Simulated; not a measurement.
# PtPb3: one candidate structure, part 3 of 4

Where does PtPb3 go from the start given, K3N type (P6_3/mcm, No. 193)?

DFT PBE, scalar-relativistic, plane waves, PAW. Earlier steps stand in the parts before.

## Step 4: Full relaxation (candidate A)

Input file input.yaml:

```yaml
crystal:
  lattice:
    - [6.4611095982, 0.0, 0.0]
    - [-3.2305547991, 5.5954850486, 0.0]
    - [0.0, 0.0, 6.1987337921]
  atoms:
    - { symbol: Pt, position: [0.0, 0.0, 0.0] }
    - { symbol: Pt, position: [0.0, 0.0, 0.5] }
    - { symbol: Pb, position: [0.3674741396, 0.0, 0.25] }
    - { symbol: Pb, position: [0.3674741396, 0.3674741396, 0.75] }
    - { symbol: Pb, position: [0.0, 0.3674741396, 0.25] }
    - { symbol: Pb, position: [0.6325258604, 0.0, 0.75] }
    - { symbol: Pb, position: [0.6325258604, 0.6325258604, 0.25] }
    - { symbol: Pb, position: [0.0, 0.6325258604, 0.75] }
basis:
  ecutwfc: 420
kpoints:
  mp_grid: { grid: [6, 6, 6] }
hamiltonian:
  xc: pbe
scf:
  occupations: { method: gaussian, width: 0.1 }
output:
  forces: true
  stress: true
  eigenvalues: true
relax:
  adjacent_minimum: "off"
  f_tol: 0.01
  max_steps: 80
  cell: { stress_tol: 0.05 }
```

On the command line:

```sh
dft run input.yaml --threads 1 --pin off --max-ram 2560MiB --backend cpu --events-out ev --progress --plain --runs-dir out
```

Output:

```text
Warning: RAYON_NUM_THREADS=1 ignored (pool sized by the plan → 1); use --threads N
[... 9 set-up lines as earlier in the session ...]
Crystal: 8 atoms, lattice volume = 224.103 Å³
Basis set: ecut = 420 eV, 4389 PW (Γ), exchange–correlation on 90×90×90 points (8 copies of the dense FFT grid, shifted against one another)
Bands: 72, of which v1, the nominal top of the filled ones, is band 60 counted from 1 (59 counted from 0)
[... 1 set-up line as earlier in the session ...]
Space group: P63/mcm (ITA 193), of the structure as read, at distance tolerance 6.1e-5 Å
k-points: 28 of 216
[... 8 set-up lines as earlier in the session ...]
SCF iter   1: F=—  HF=-96485.230939 eV  |F-HF|=—  |Δ(HF+E_count)|=         —  Δρ=1.78e-3  dr2=8.83e-3  ethr=1.77e-3  ⟨swp⟩=8.1  Hψ=8580  notcnv=0  defer=21
preconditioner: auto → Kerker (q_TF=auto, 2.459 Å⁻¹)  [metal: Δε(μ)=0.024 eV  Ē_g=14.256 eV  σ=0.100 eV  W_gap=0.13  n_scr=58 (ndim 8)  ℏωp=25.3 eV  f_vac=0.000  D(μ)=2.98/eV (n_scr^D=20)]
SCF iter   2: F=—  HF=-96485.232916 eV  |F-HF|=—  |Δ(HF+E_count)|=   1.98e-3  Δρ=1.10e-3  dr2=4.56e-3  ethr=7.36e-6  ⟨swp⟩=2.5  Hψ=3508  notcnv=0  defer=21
SCF iter   3: F=—  HF=-96485.232329 eV  |F-HF|=—  |Δ(HF+E_count)|=   5.87e-4  Δρ=2.32e-4  dr2=2.62e-4  ethr=3.80e-6  ⟨swp⟩=2.0  Hψ=2516  notcnv=0  defer=21
SCF iter   4: F=—  HF=-96485.232309 eV  |F-HF|=—  |Δ(HF+E_count)|=   1.97e-5  Δρ=8.26e-5  dr2=2.09e-5  ethr=2.18e-7  ⟨swp⟩=2.0  Hψ=2459  notcnv=0  defer=21
SCF iter   5: F=—  HF=-96485.232168 eV  |F-HF|=—  |Δ(HF+E_count)|=   1.41e-4  Δρ=2.54e-5  dr2=2.37e-6  ethr=1.74e-8  ⟨swp⟩=2.0  Hψ=2524  notcnv=0  defer=21
SCF iter   6: F=—  HF=-96485.232168 eV  |F-HF|=—  |Δ(HF+E_count)|=   4.86e-7  Δρ=8.83e-6  dr2=3.23e-7  ethr=1.97e-9  ⟨swp⟩=2.7  Hψ=3431  notcnv=0  defer=21
SCF iter   7: F=-96485.232168 eV  HF=-96485.232168 eV  |F-HF|=5.30e-9  |Δ(HF+E_count)|=   1.78e-8  Δρ=3.03e-6  dr2=3.10e-8  ethr=8.33e-11  ⟨swp⟩=10.6  Hψ=9096  notcnv=0
SCF 1 converged in 7 iterations: F = -96485.232168 eV  dr2 = 3.10e-8
relax step   1: F+E_penalty+E_count = -96485.23216823 eV  Δ(F+E_penalty+E_count) = +0.000e0 eV  max|allowed force component| = 4.068e-2 eV/Å  Δτ_max = 0.0000 Å  P = +0.189 GPa  Ω = 224.103 Å³  (7 SCF iters, dr2 threshold 1.00e-7 eV, accepted)
Crystal: 8 atoms, lattice volume = 224.649 Å³
Basis set: ecut = 420 eV, 4377 PW (Γ), exchange–correlation on 90×90×90 points (8 copies of the dense FFT grid, shifted against one another)
[... 2 set-up lines as earlier in the session ...]
iter 1 solved again at ethr=4.02e-6 eV; its pass at ethr=3.10e-3 eV (dr2=4.82e-3 eV) is discarded
SCF iter   1: F=—  HF=-96485.244652 eV  |F-HF|=—  |Δ(HF+E_count)|=         —  Δρ=1.44e-3  dr2=3.66e-3  ethr=4.02e-6  ⟨swp⟩=2.2  Hψ=10831  notcnv=0
preconditioner: auto → Kerker (q_TF=auto, 2.458 Å⁻¹)  [metal: Δε(μ)=0.011 eV  Ē_g=14.245 eV  σ=0.100 eV  W_gap=0.06  n_scr=70 (ndim 8)  ℏωp=25.3 eV  f_vac=0.000  D(μ)=3.36/eV (n_scr^D=20)]
SCF iter   2: F=—  HF=-96485.244333 eV  |F-HF|=—  |Δ(HF+E_count)|=   3.20e-4  Δρ=6.82e-4  dr2=9.68e-4  ethr=3.05e-6  ⟨swp⟩=1.0  Hψ=2016  notcnv=0
SCF iter   3: F=—  HF=-96485.244269 eV  |F-HF|=—  |Δ(HF+E_count)|=   6.42e-5  Δρ=1.25e-4  dr2=6.23e-5  ethr=8.07e-7  ⟨swp⟩=1.5  Hψ=2070  notcnv=0
SCF iter   4: F=—  HF=-96485.244122 eV  |F-HF|=—  |Δ(HF+E_count)|=   1.47e-4  Δρ=2.81e-5  dr2=2.92e-6  ethr=5.19e-8  ⟨swp⟩=2.0  Hψ=2383  notcnv=0
iter 5 did not close the SCF: its close was put off for the readings that it lacked (scf_convergence_deferred on its scf_iter line)
SCF iter   5: F=-96485.244122 eV  HF=-96485.244122 eV  |F-HF|=1.17e-7  |Δ(HF+E_count)|=   2.99e-7  Δρ=7.71e-6  dr2=3.24e-7  ethr=2.43e-9  ⟨swp⟩=2.0  Hψ=2558  notcnv=0
SCF iter   6: F=-96485.244122 eV  HF=-96485.244122 eV  |F-HF|=6.68e-9  |Δ(HF+E_count)|=   3.86e-9  Δρ=2.78e-6  dr2=3.04e-8  ethr=2.70e-10  ⟨swp⟩=3.9  Hψ=7437  notcnv=0
SCF 2 converged in 6 iterations: F = -96485.244122 eV  dr2 = 3.04e-8
relax step   2: F+E_penalty+E_count = -96485.24412241 eV  Δ(F+E_penalty+E_count) = -1.195e-2 eV  max|allowed force component| = 1.639e-2 eV/Å  Δτ_max = 0.0040 Å  P = -0.081 GPa  Ω = 224.649 Å³  energy of the carried Pulay correction = -9.719e-5 eV  (6 SCF iters, dr2 threshold 4.89e-7 eV, accepted)
Crystal: 8 atoms, lattice volume = 219.594 Å³
Basis set: ecut = 420 eV, 4291 PW (Γ), exchange–correlation on 90×90×90 points (8 copies of the dense FFT grid, shifted against one another)
iter 1 solved again at ethr=3.75e-5 eV; its pass at ethr=3.10e-3 eV (dr2=4.50e-2 eV) is discarded
SCF iter   1: F=—  HF=-96485.238118 eV  |F-HF|=—  |Δ(HF+E_count)|=         —  Δρ=5.05e-3  dr2=4.38e-2  ethr=3.75e-5  ⟨swp⟩=2.1  Hψ=11792  notcnv=0
preconditioner: auto → Kerker (q_TF=auto, 2.467 Å⁻¹)  [metal: Δε(μ)=0.012 eV  Ē_g=14.319 eV  σ=0.100 eV  W_gap=0.07  n_scr=70 (ndim 8)  ℏωp=25.6 eV  f_vac=0.000  D(μ)=4.02/eV (n_scr^D=20)]
SCF iter   2: F=—  HF=-96485.233758 eV  |F-HF|=—  |Δ(HF+E_count)|=   4.36e-3  Δρ=2.64e-3  dr2=1.28e-2  ethr=3.65e-5  ⟨swp⟩=1.0  Hψ=2016  notcnv=0
SCF iter   3: F=—  HF=-96485.232394 eV  |F-HF|=—  |Δ(HF+E_count)|=   1.36e-3  Δρ=4.23e-4  dr2=5.09e-4  ethr=1.07e-5  ⟨swp⟩=2.0  Hψ=2285  notcnv=0
SCF iter   4: F=—  HF=-96485.232230 eV  |F-HF|=—  |Δ(HF+E_count)|=   1.64e-4  Δρ=9.27e-5  dr2=2.92e-5  ethr=4.24e-7  ⟨swp⟩=2.4  Hψ=2917  notcnv=0
SCF iter   5: F=—  HF=-96485.232233 eV  |F-HF|=—  |Δ(HF+E_count)|=   3.30e-6  Δρ=2.54e-5  dr2=2.37e-6  ethr=2.43e-8  ⟨swp⟩=2.0  Hψ=2476  notcnv=0
SCF iter   6: F=-96485.232233 eV  HF=-96485.232233 eV  |F-HF|=2.02e-7  |Δ(HF+E_count)|=   6.50e-9  Δρ=8.19e-6  dr2=3.80e-7  ethr=6.46e-10  ⟨swp⟩=8.0  Hψ=8661  notcnv=0
SCF 3 converged in 6 iterations: F = -96485.232233 eV  dr2 = 3.80e-7
relax step   3: F+E_penalty+E_count = -96485.23223309 eV  Δ(F+E_penalty+E_count) = +1.189e-2 eV  max|allowed force component| = 1.350e-1 eV/Å  Δτ_max = 0.0320 Å  P = +0.714 GPa  Ω = 219.594 Å³  energy of the carried Pulay correction = +8.114e-4 eV  (6 SCF iters, dr2 threshold 7.75e-7 eV, rejected (line search))
Crystal: 8 atoms, lattice volume = 225.664 Å³
Basis set: ecut = 420 eV, 4353 PW (Γ), exchange–correlation on 90×90×90 points (8 copies of the dense FFT grid, shifted against one another)
iter 1 solved again at ethr=1.30e-5 eV; its pass at ethr=3.10e-3 eV (dr2=1.56e-2 eV) is discarded
SCF iter   1: F=—  HF=-96485.260529 eV  |F-HF|=—  |Δ(HF+E_count)|=         —  Δρ=2.92e-3  dr2=1.62e-2  ethr=1.30e-5  ⟨swp⟩=3.0  Hψ=12032  notcnv=0
preconditioner: auto → Kerker (q_TF=auto, 2.456 Å⁻¹)  [metal: Δε(μ)=0.032 eV  Ē_g=14.251 eV  σ=0.100 eV  W_gap=0.18  n_scr=70 (ndim 8)  ℏωp=25.2 eV  f_vac=0.000  D(μ)=3.54/eV (n_scr^D=20)]
SCF iter   2: F=—  HF=-96485.258622 eV  |F-HF|=—  |Δ(HF+E_count)|=   1.91e-3  Δρ=1.59e-3  dr2=5.11e-3  ethr=1.30e-5  ⟨swp⟩=1.0  Hψ=2016  notcnv=0
SCF iter   3: F=—  HF=-96485.257816 eV  |F-HF|=—  |Δ(HF+E_count)|=   8.06e-4  Δρ=2.57e-4  dr2=1.78e-4  ethr=4.26e-6  ⟨swp⟩=2.1  Hψ=2379  notcnv=0
SCF iter   4: F=—  HF=-96485.257823 eV  |F-HF|=—  |Δ(HF+E_count)|=   6.86e-6  Δρ=5.93e-5  dr2=8.36e-6  ethr=1.48e-7  ⟨swp⟩=2.5  Hψ=3073  notcnv=0
SCF iter   5: F=—  HF=-96485.257677 eV  |F-HF|=—  |Δ(HF+E_count)|=   1.46e-4  Δρ=1.26e-5  dr2=3.63e-7  ethr=6.97e-9  ⟨swp⟩=2.1  Hψ=2788  notcnv=0
SCF iter   6: F=—  HF=-96485.257677 eV  |F-HF|=—  |Δ(HF+E_count)|=   1.20e-7  Δρ=3.59e-6  dr2=4.95e-8  ethr=3.02e-10  ⟨swp⟩=2.0  Hψ=3418  notcnv=0
SCF iter   7: F=—  HF=-96485.257677 eV  |F-HF|=—  |Δ(HF+E_count)|=   9.44e-9  Δρ=1.16e-6  dr2=7.47e-9  ethr=4.12e-11  ⟨swp⟩=2.0  Hψ=2666  notcnv=0
SCF iter   8: F=—  HF=-96485.257677 eV  |F-HF|=—  |Δ(HF+E_count)|=  6.40e-10  Δρ=3.87e-7  dr2=8.19e-10  ethr=6.22e-12  ⟨swp⟩=2.0  Hψ=2631  notcnv=0
SCF iter   9: F=-96485.257677 eV  HF=-96485.257677 eV  |F-HF|=7.28e-11  |Δ(HF+E_count)|=  5.82e-11  Δρ=1.26e-7  dr2=5.54e-11  ethr=1.00e-12  ⟨swp⟩=4.8  Hψ=8282  notcnv=0
SCF 4 converged in 9 iterations: F = -96485.257677 eV  dr2 = 5.54e-11
relax step   4: F+E_penalty+E_count = -96485.25767728 eV  Δ(F+E_penalty+E_count) = -1.355e-2 eV  max|allowed force component| = 5.208e-2 eV/Å  Δτ_max = 0.0074 Å  P = -0.183 GPa  Ω = 225.664 Å³  energy of the carried Pulay correction = -2.770e-4 eV  (9 SCF iters, accepted)
Crystal: 8 atoms, lattice volume = 223.715 Å³
Basis set: ecut = 420 eV, 4351 PW (Γ), exchange–correlation on 90×90×90 points (8 copies of the dense FFT grid, shifted against one another)
iter 1 solved again at ethr=2.47e-6 eV; its pass at ethr=3.10e-3 eV (dr2=2.97e-3 eV) is discarded
SCF iter   1: F=—  HF=-96485.263044 eV  |F-HF|=—  |Δ(HF+E_count)|=         —  Δρ=1.12e-3  dr2=2.51e-3  ethr=2.47e-6  ⟨swp⟩=3.0  Hψ=10652  notcnv=0
preconditioner: auto → Kerker (q_TF=auto, 2.459 Å⁻¹)  [metal: Δε(μ)=0.061 eV  Ē_g=14.263 eV  σ=0.100 eV  W_gap=0.31  n_scr=70 (ndim 8)  ℏωp=25.3 eV  f_vac=0.000  D(μ)=3.73/eV (n_scr^D=20)]
SCF iter   2: F=—  HF=-96485.262766 eV  |F-HF|=—  |Δ(HF+E_count)|=   2.78e-4  Δρ=5.83e-4  dr2=7.32e-4  ethr=2.09e-6  ⟨swp⟩=1.0  Hψ=2016  notcnv=0
SCF iter   3: F=—  HF=-96485.262668 eV  |F-HF|=—  |Δ(HF+E_count)|=   9.76e-5  Δρ=9.42e-5  dr2=2.42e-5  ethr=6.10e-7  ⟨swp⟩=2.0  Hψ=2264  notcnv=0
SCF iter   4: F=—  HF=-96485.262521 eV  |F-HF|=—  |Δ(HF+E_count)|=   1.47e-4  Δρ=2.14e-5  dr2=1.83e-6  ethr=2.02e-8  ⟨swp⟩=2.4  Hψ=3172  notcnv=0
iter 5 did not close the SCF: its close was put off for the readings that it lacked (scf_convergence_deferred on its scf_iter line)
SCF iter   5: F=-96485.262521 eV  HF=-96485.262521 eV  |F-HF|=4.50e-8  |Δ(HF+E_count)|=   1.15e-7  Δρ=6.86e-6  dr2=1.55e-7  ethr=1.53e-9  ⟨swp⟩=2.9  Hψ=3476  notcnv=0
SCF iter   6: F=-96485.262521 eV  HF=-96485.262521 eV  |F-HF|=3.84e-9  |Δ(HF+E_count)|=  3.06e-10  Δρ=2.15e-6  dr2=1.94e-8  ethr=1.29e-10  ⟨swp⟩=3.6  Hψ=7313  notcnv=0
SCF 5 converged in 6 iterations: F = -96485.262521 eV  dr2 = 1.94e-8
relax step   5: F+E_penalty+E_count = -96485.26252112 eV  Δ(F+E_penalty+E_count) = -4.844e-3 eV  max|allowed force component| = 4.971e-3 eV/Å  Δτ_max = 0.0138 Å  P = +0.030 GPa  Ω = 223.715 Å³  energy of the carried Pulay correction = +6.924e-5 eV  (6 SCF iters, dr2 threshold 3.59e-7 eV, accepted)
Basis set: ecut = 420 eV, 4351 PW (Γ), exchange–correlation on 90×90×80 points (8 copies of the dense FFT grid, shifted against one another)
Initial wavefunctions: pseudopotential atomic-orbital guess (no wavefunctions were taken with the density)
iter 1 solved again at ethr=2.01e-8 eV; its pass at ethr=3.10e-3 eV (dr2=2.41e-5 eV) is discarded
SCF iter   1: F=—  HF=-96485.262579 eV  |F-HF|=—  |Δ(HF+E_count)|=         —  Δρ=6.66e-5  dr2=1.18e-6  ethr=2.01e-8  ⟨swp⟩=3.7  Hψ=14585  notcnv=0
preconditioner: auto → Kerker (q_TF=auto, 2.459 Å⁻¹)  [metal: Δε(μ)=0.013 eV  Ē_g=14.266 eV  σ=0.100 eV  W_gap=0.07  n_scr=70 (ndim 8)  ℏωp=25.3 eV  f_vac=0.000  D(μ)=3.72/eV (n_scr^D=20)]
SCF iter   2: F=—  HF=-96485.262405 eV  |F-HF|=—  |Δ(HF+E_count)|=   1.74e-4  Δρ=3.41e-5  dr2=3.01e-7  ethr=9.87e-10  ⟨swp⟩=2.4  Hψ=3173  notcnv=0
SCF iter   3: F=—  HF=-96485.262410 eV  |F-HF|=—  |Δ(HF+E_count)|=   5.21e-6  Δρ=2.41e-6  dr2=4.98e-9  ethr=2.51e-10  ⟨swp⟩=2.0  Hψ=3702  notcnv=0
SCF iter   4: F=—  HF=-96485.262410 eV  |F-HF|=—  |Δ(HF+E_count)|=   5.31e-9  Δρ=3.36e-7  dr2=5.60e-10  ethr=4.15e-12  ⟨swp⟩=2.0  Hψ=3656  notcnv=0
SCF iter   5: F=—  HF=-96485.262410 eV  |F-HF|=—  |Δ(HF+E_count)|=  2.91e-11  Δρ=1.27e-7  dr2=9.35e-11  ethr=1.00e-12  ⟨swp⟩=1.0  Hψ=2016  notcnv=0
SCF iter   6: F=-96485.262410 eV  HF=-96485.262410 eV  |F-HF|=2.91e-11  |Δ(HF+E_count)|=  2.91e-11  Δρ=3.18e-8  dr2=4.53e-12  ethr=1.00e-12  ⟨swp⟩=5.8  Hψ=7101  notcnv=0
SCF 6 converged in 6 iterations: F = -96485.262410 eV  dr2 = 4.53e-12
relax step   6: F+E_penalty+E_count = -96485.26241016 eV  Δ(F+E_penalty+E_count) = +1.110e-4 eV  max|allowed force component| = 4.992e-3 eV/Å  Δτ_max = 0.0000 Å  P = +0.029 GPa  Ω = 223.715 Å³  stress off target by 2.89e-2 GPa  SCF on the basis re-selected at this cell (its energy is not comparable with the rows above)  (6 SCF iters)
basis re-selected at this cell: Δ(F+E_penalty+E_count) = +1.110e-4 eV, ΔP = -0.002 GPa vs the last step (what re-selecting the basis moved, of the pressure what is left beyond the Pulay correction that the steps carried, after the strain that the cell walked since its last selection, with what the two solves' SCF thresholds leave and, on support functions, any second-order correction that the steps lacked; it is no measure of the basis error at this ecutwfc). The dense FFT grid was sized anew with the basis: this SCF ran on 45×45×40 points, the steps before it on 45×45×45, so part of this shift can come from that change (see relax.cell in the input reference). This SCF's stress stands 2.89e-2 GPa from its target on what of the cell is left free (relax.cell.stress_tol is 5.00e-2 GPa) and its largest allowed force component is 4.99e-3 eV/Å (relax.f_tol is 1.00e-2 eV/Å): within both
SCF converged after 6 iterations
Free energy (F): -96485.262410 eV
Harris-Foulkes:  -96485.262410 eV  (|F-HF|=2.91e-11)
Internal energy: -96485.243833 eV  (E = F + TS)
E sigma→0 (E₀):  -96485.253121 eV
Entropy (-TS):   -0.018578 eV (-2.322 meV/atom)
Fermi energy:    11.740718 eV
--- Per-component energies (eV) ---
  E_band       = -814.315940
  E_kinetic    = 3011.385663
  E_local      = -11833.174818  (includes V_loc(G=0)·N_el)
  E_nonlocal   = 2499.830536
  E_hartree    = 4751.011339
  E_xc         = -1845.758568
  E_vxc        = -1397.657917  (∫ρ·V_xc dr)
  E_paw        = -81348.183085  (= ΣΔE_a)
  E_vpaw       = -2596.722918  (= ΣTr[D̂ρ^β])
  E_aug_tail   = 0.000662  (compensation charges beyond the density's cutoff)
  E_ewald      = -11720.355562
  E_smearing   = -0.018578  (= −TS)
  E_closure    = 0.000000  (closes the sum)
  Σ components = -96485.262410   (vs F -96485.262410, Δ=0.00e0)
--- Forces (eV/Å), atoms counted from 1 ---
  atom   1  Pt     0.00000000    -0.00000000     0.00000000
  atom   2  Pt     0.00000000    -0.00000000    -0.00000000
  atom   3  Pb    -0.00499197     0.00000000     0.00000000
  atom   4  Pb    -0.00249599    -0.00432318     0.00000000
  atom   5  Pb     0.00249599    -0.00432318    -0.00000000
  atom   6  Pb     0.00499197    -0.00000000    -0.00000000
  atom   7  Pb     0.00249599     0.00432318    -0.00000000
  atom   8  Pb    -0.00249599     0.00432318     0.00000000
  max |Σ_I F_I| component: 2.26e-17 eV/Å
--- Stress (GPa, compression-positive) ---
        0.028716       0.000000       0.000000
        0.000000       0.028716      -0.000000
        0.000000      -0.000000       0.028913
  P = ⅓ Tr σ = 0.0288 GPa (0.288 kbar)
--- Band table (eV; the first three rows and the last of 28) ---
  k-point 0: bands = ["-86.4031", "-86.3993", "-40.7450", "-40.6383", "-40.6383", "-40.6322", "-40.6281", "-40.6281", "-5.3088", "-5.2780", "-5.2698", "-5.2484", "-5.2484", "-5.2163", "-5.2157", "-5.2157", "-5.2061", "-5.2061", "-5.1837", "-5.1837", "-5.1663", "-5.1663", "-5.1570", "-5.1570", "-5.1506", "-5.1506", "-5.1392", "-5.1271", "-5.1127", "-5.0997", "-5.0997", "-5.0919", "-5.0919", "-5.0642", "-5.0642", "-5.0422", "-5.0422", "-5.0258", "0.5209", "3.4155", "3.4155", "3.7309", "4.3959", "4.3959", "6.5755", "6.9682", "7.5125", "7.5125", "8.5285", "8.5285", "8.7078", "8.8138", "9.0459", "9.0459", "9.7831", "9.7831", "10.5531", "10.5531", "11.1575", "11.7449", "11.8906", "12.6835", "12.6835", "12.8512", "12.8512", "13.4726", "13.4726", "14.7030", "16.1295", "16.8280", "16.8280", "17.0240"]
  k-point 1: bands = ["-86.4029", "-86.3996", "-40.7375", "-40.6398", "-40.6376", "-40.6376", "-40.6288", "-40.6288", "-5.2955", "-5.2751", "-5.2693", "-5.2515", "-5.2515", "-5.2375", "-5.2375", "-5.2060", "-5.2032", "-5.2032", "-5.1999", "-5.1999", "-5.1505", "-5.1505", "-5.1490", "-5.1490", "-5.1423", "-5.1423", "-5.1381", "-5.1317", "-5.1128", "-5.1118", "-5.1037", "-5.1037", "-5.1022", "-5.0497", "-5.0497", "-5.0379", "-5.0379", "-5.0348", "0.6439", "3.2591", "3.4826", "3.4826", "4.3383", "4.3383", "6.7692", "7.5613", "7.5797", "7.5797", "8.5067", "8.5067", "8.8402", "8.8819", "9.0708", "9.0708", "9.5617", "9.5617", "10.4114", "10.4114", "10.8731", "11.3026", "11.3721", "11.8027", "11.8027", "13.5258", "13.5258", "14.5480", "14.5480", "15.6987", "16.4397", "16.6969", "16.8748", "16.8748"]
  k-point 2: bands = ["-86.4022", "-86.4003", "-40.7170", "-40.6606", "-40.6358", "-40.6358", "-40.6307", "-40.6307", "-5.2688", "-5.2665", "-5.2597", "-5.2597", "-5.2588", "-5.2576", "-5.2576", "-5.2137", "-5.2137", "-5.2118", "-5.2118", "-5.1836", "-5.1574", "-5.1507", "-5.1507", "-5.1442", "-5.1425", "-5.1425", "-5.1256", "-5.1201", "-5.1201", "-5.1089", "-5.1052", "-5.1027", "-5.1027", "-5.0582", "-5.0340", "-5.0340", "-5.0303", "-5.0303", "1.0103", "2.3992", "3.6679", "3.6679", "4.1696", "4.1696", "7.3381", "7.7756", "7.7756", "8.3767", "8.3767", "8.5353", "9.0511", "9.1221", "9.1221", "9.2277", "9.2284", "9.2284", "9.6438", "10.3061", "10.3061", "10.6066", "10.9199", "10.9199", "11.4204", "14.3680", "14.9283", "14.9283", "15.8281", "15.8281", "17.0068", "17.0068", "17.2713", "17.2713"]
  k-point 27: bands = ["-86.4012", "-86.4012", "-40.6888", "-40.6888", "-40.6332", "-40.6332", "-40.6332", "-40.6332", "-5.2866", "-5.2866", "-5.2866", "-5.2866", "-5.2689", "-5.2689", "-5.2340", "-5.2340", "-5.2340", "-5.2340", "-5.1952", "-5.1952", "-5.1752", "-5.1752", "-5.1450", "-5.1450", "-5.1450", "-5.1450", "-5.0990", "-5.0990", "-5.0733", "-5.0733", "-5.0733", "-5.0733", "-5.0549", "-5.0549", "-5.0549", "-5.0549", "-5.0333", "-5.0333", "2.8500", "2.8500", "2.8500", "2.8500", "3.0749", "3.0749", "7.9506", "7.9506", "7.9506", "7.9506", "8.2974", "8.2974", "8.8584", "8.8584", "8.8928", "8.8928", "8.8928", "8.8928", "11.2715", "11.2715", "11.2715", "11.2715", "13.8068", "13.8068", "13.8068", "13.8068", "14.3677", "14.3677", "14.6802", "14.6802", "15.2400", "15.2400", "15.2400", "15.2400"]
--- Relaxed structure (5 steps of the walk, 4 accepted, 1 SCFs on fresh bases) ---
  F+E_penalty+E_count = -96485.26241016 eV   max|allowed force component| = 4.992e-3 eV/Å   (the final SCF, on the basis selected at the relaxed cell)
  cell:  # Å, volume = 223.7147 Å³
    - [6.584871941144645, 1.5296488554293685e-32, 3.414394766583412e-34]
    - [-3.2924359705723223, 5.702666381698611, 4.2067078295280405e-34]
    - [3.2757414028747194e-34, 6.551482805749439e-34, 5.957571591229198]
  atoms:
    - { symbol: Pt, position: [-4.030532140390708e-20, 8.719368801409016e-20, 1.2945721450146161e-36] }
    - { symbol: Pt, position: [-4.030532140390674e-20, 8.71936880140901e-20, 0.5] }
    - { symbol: Pb, position: [0.3690765662493338, 8.719368801408727e-20, 0.25] }
    - { symbol: Pb, position: [0.3690765662493338, 0.36907656624933377, 0.75] }
    - { symbol: Pb, position: [-2.7755575615628914e-17, 0.36907656624933377, 0.25] }
    - { symbol: Pb, position: [0.6309234337506661, 8.719368801409326e-20, 0.75] }
    - { symbol: Pb, position: [0.6309234337506662, 0.6309234337506663, 0.25] }
    - { symbol: Pb, position: [1.1102230246251565e-16, 0.6309234337506663, 0.75] }
```

Wall time 3.4 min (1 thread of Arm Neoverse V1, shared host); peak memory 0.68 GiB.

Step by step:

```csv
step,E - E(step 1) (eV/cell),largest force component (eV/Å),pressure (GPa),volume (Å³)
1,0.0000,0.0407,0.19,224.10
2,-0.0120,0.0164,-0.08,224.65
3,-0.0001,0.1350,0.71,219.59
4,-0.0255,0.0521,-0.18,225.66
5,-0.0304,0.0050,0.03,223.71
6,-0.0302,0.0050,0.03,223.71
```

Step 1 is the start. Step 6 repeats the geometry before it on a plane-wave basis chosen anew for that cell, so its energy need not be comparable with the rows above. Step 3 was tried and not accepted.

|  | before | after | change |
| --- | --- | --- | --- |
| a (Å) | 6.461 | 6.585 | +1.9 % |
| b (Å) | 6.461 | 6.585 | +1.9 % |
| c (Å) | 6.199 | 5.958 | -3.9 % |
| volume (Å³/atom) | 28.01 | 27.96 | -0.2 % |
| shortest distance (Å) | 2.835 | 2.850 | +0.5 % |
| space group (0.01 Å) | P6_3/mcm | P6_3/mcm | same |

Forces and stress were held to the start's 24 operations: a distortion of lower symmetry was not tested.

[end of part 3 of 4]
